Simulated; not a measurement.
# Rb2ZrO3: a trial structure relaxed, part 4 of 4

Aim: relax Rb2ZrO3 from this start, MAX phase (312) type (P6_3/mmc, No. 194), and see where it ends.

DFT PBE, scalar-relativistic, plane waves, PAW. The steps go on from the part before.

### 5 Changed: mp_grid.grid [18, 18, 3]

Input file input.yaml:

```yaml
crystal:
  lattice:
    - [3.3066673208, 0.0, 0.0]
    - [-1.6533336604, 2.8636579017, 0.0]
    - [0.0, 0.0, 22.2727379956]
  atoms:
    - { symbol: Rb, position: [0.3333333333, 0.6666666667, 0.9192313273] }
    - { symbol: Rb, position: [0.6666666667, 0.3333333333, 0.4192313273] }
    - { symbol: Rb, position: [0.6666666667, 0.3333333333, 0.0807686727] }
    - { symbol: Rb, position: [0.3333333333, 0.6666666667, 0.5807686727] }
    - { symbol: Zr, position: [0.0, 0.0, 0.25] }
    - { symbol: Zr, position: [0.0, 0.0, 0.75] }
    - { symbol: O, position: [0.0, 0.0, 0.5] }
    - { symbol: O, position: [0.0, 0.0, 0.0] }
    - { symbol: O, position: [0.3333333333, 0.6666666667, 0.3034931151] }
    - { symbol: O, position: [0.6666666667, 0.3333333333, 0.8034931151] }
    - { symbol: O, position: [0.6666666667, 0.3333333333, 0.6965068849] }
    - { symbol: O, position: [0.3333333333, 0.6666666667, 0.1965068849] }
basis:
  ecutwfc: 420
kpoints:
  mp_grid: { grid: [18, 18, 3] }
hamiltonian:
  xc: pbe
scf:
  occupations: { method: gaussian, width: 0.1 }
output:
  forces: true
  eigenvalues: true
  stress: true
```

Run with:

```bash
$ dft run input.yaml --threads 1 --pin off --max-ram 2560MiB --backend cpu --events-out ev --progress --plain --runs-dir out
```

The log of the run, shortened:

```text
Warning: RAYON_NUM_THREADS=1 ignored (pool sized by the plan → 1); use --threads N
[...]
Pseudopotentials: kind: paw
Pseudopotential: Rb, paw, valence charge 9, recommended cutoff 420 eV (normal), Rb.paw
Pseudopotential: Zr, paw, valence charge 12, recommended cutoff 420 eV (normal), Zr.paw
Pseudopotential: O, paw, valence charge 6, recommended cutoff 420 eV (normal), O.paw
Functional definition: PBE
[...]
Crystal: 12 atoms, lattice volume = 210.904 Å³
[...]
  atom   5  Zr    -0.00000000    -0.00000000     0.00000000
  atom   6  Zr     0.00000000     0.00000000     0.00000000
  atom   7  O     -0.00000000    -0.00000000     0.00000000
  atom   8  O      0.00000000    -0.00000000     0.00000000
[...]
--- Stress (GPa, compression-positive) ---
       -0.004445       0.000000       0.000000
        0.000000      -0.004445       0.000000
        0.000000       0.000000       0.021241
  P = ⅓ Tr σ = 0.0041 GPa (0.041 kbar)
--- Band table (eV; the first three rows and the last of 74) ---
[...]
```

Run time: 66 s. Hardware: 1 thread of Arm Neoverse V1, shared host; peak memory 0.86 GiB.

```csv
run,ending,energy change,pressure (GPa),gap (eV),force (eV/Å),cycles,time
step 4,converged,0,0.0,0.00,0.00,-,2.2 min
variant,converged,0.0 meV/atom,0.0,0.00,0.00,12,66 s
```

Changing the k-point mesh leaves the energy as it was (0.0 meV/atom).

### 6 Results

This closing draws on all 4 parts. Changes of volume or cell count from the first structure of part 1.

Formation energies count from the elements, computed with the same settings in runs not shown here.

```
                          quantity                                                                        value
                              cell  a = 3.307 Å, b = 3.307 Å, c = 22.273 Å, α = 90.00°, β = 90.00°, γ = 120.00°
                       space group                                                           P6_3/mmc (No. 194)
                            volume                                                                17.58 Å³/atom
                   gap on the mesh                                                                 none (metal)
formation energy from the elements                                                               -1.689 eV/atom
```

In words: The space group stayed P6_3/mmc, and from the first guess the volume went from 19.43 to 17.58 Å³/atom. With -1.69 eV/atom it lies under the elements, which doesn't yet make it stable against other compounds of them.
